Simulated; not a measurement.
Runs of the program on Ba2Tl5V3O12. Symmetry: C2, No. 5, monoclinic system. Conventional cell: a = 12.980 Å, b = 13.354 Å, c = 6.079 Å, α = 90.00°, β = 109.30°, γ = 90.00°. Ba (site symmetry 2) is surrounded by 6 O at 2.58 to 2.76 Å. Ba (site symmetry 2) is surrounded by 8 O at 2.76 to 3.03 Å. Around V (site symmetry 1) lie 4 O at 1.72 to 1.75 Å. V (site symmetry 2) is surrounded by 4 O at 1.71 to 1.76 Å. Tl (site symmetry 1) is surrounded by 3 O at 2.57 to 2.74 Å. Around Tl (site symmetry 2) lie 4 O at 2.66 to 2.69 Å. Tl (site symmetry 1) is surrounded by 3 O at 2.55 to 2.75 Å. O (site symmetry 1) is surrounded by 1 V at 1.75 Å. The cell was built by a generator and needn't be a form met in nature.

```csv
task,level,potentials or basis,cell,k mesh,cutoff (eV),smearing,target pressure (GPa),gap on the mesh (eV),pressure (GPa),moment (μB),relaxed volume (Å³/atom),largest force (eV/Å)
single point,PBE,PseudoDojo standard (PBE files),as given,3 × 3 × 5,1143,fermi-dirac 0.05 eV,-,(a),-0.1,0.00,-,0.05
relaxation of cell and atoms,PBE,built-in PAW,relaxed to 10 GPa,2 × 2 × 4,420,fermi-dirac 0.05 eV,10,(b),10.0,0.00,-,0.01
relaxation of cell and atoms,PBE+D4,built-in PAW,relaxed,2 × 2 × 4,420,fermi-dirac 0.05 eV,-,2.79,0.0,0.00,21.35,-
single point,PBE,SPMS NC,as given,3 × 3 × 5,1034,fermi-dirac 0.05 eV,-,2.89,0.0,0.00,-,0.03
relaxation of cell and atoms,PBE,built-in PAW,relaxed to 20 GPa,2 × 2 × 4,420,fermi-dirac 0.05 eV,20,1.59,20.0,0.00,-,0.01
Born charges and dielectric tensor,PBE,built-in PAW,as given,2 × 2 × 4,420,gaussian 0.01 eV,-,2.91,-,0.00,-,-
relaxation of cell and atoms,PBE,built-in PAW,relaxed to 2 GPa,2 × 2 × 4,420,fermi-dirac 0.05 eV,2,2.66,2.0,0.00,-,0.01
relaxation of cell and atoms,PBE,built-in PAW,relaxed,2 × 2 × 4,420,fermi-dirac 0.05 eV,-,2.91,0.0,0.00,(c),0.01
```

Alike in all rows: spin collinear, ferromagnetic start.

**Question.** Fill in the values left out.

**Answer.** (a) 2.90; (b) 2.13; (c) 22.60.

Caveats: spin-orbit coupling is left out, which as a rule narrows the gap of such compounds by several tenths of an eV; the starting moments weren't kept (some runs); the plane-wave basis is chosen anew once the cell has moved, so the energies of steps on either side of that aren't comparable (some runs); odd divisions of the mesh miss points on the zone boundary, where band edges often lie, so the gap on the mesh can be too wide (some runs); the volume moved by over 15 % (some runs).

A k mesh can miss the band edges, and the runs leave out spin-orbit coupling on Ba, Tl.

Cost: 8 timed runs behind this (inputs of 22 atoms) took 22 s to 10 min of wall time each (median 4.3 min), on 8 threads of various AMD EPYC and Intel Xeon processors. For example: PBE+D4 cell relaxation, 1.8 min; PBE single point (2 runs), 93 s to 4.6 min each; PBE cell relaxation (4 runs), 22 s to 9.2 min each. Launch command: `dft run input.yaml --threads 8 --pin off --max-ram 20480MiB --backend cpu --events-out ev --progress --plain --runs-dir out`. The times give a sense of scale, and aren't a controlled comparison. The hosts were shared, and the program was a development build.
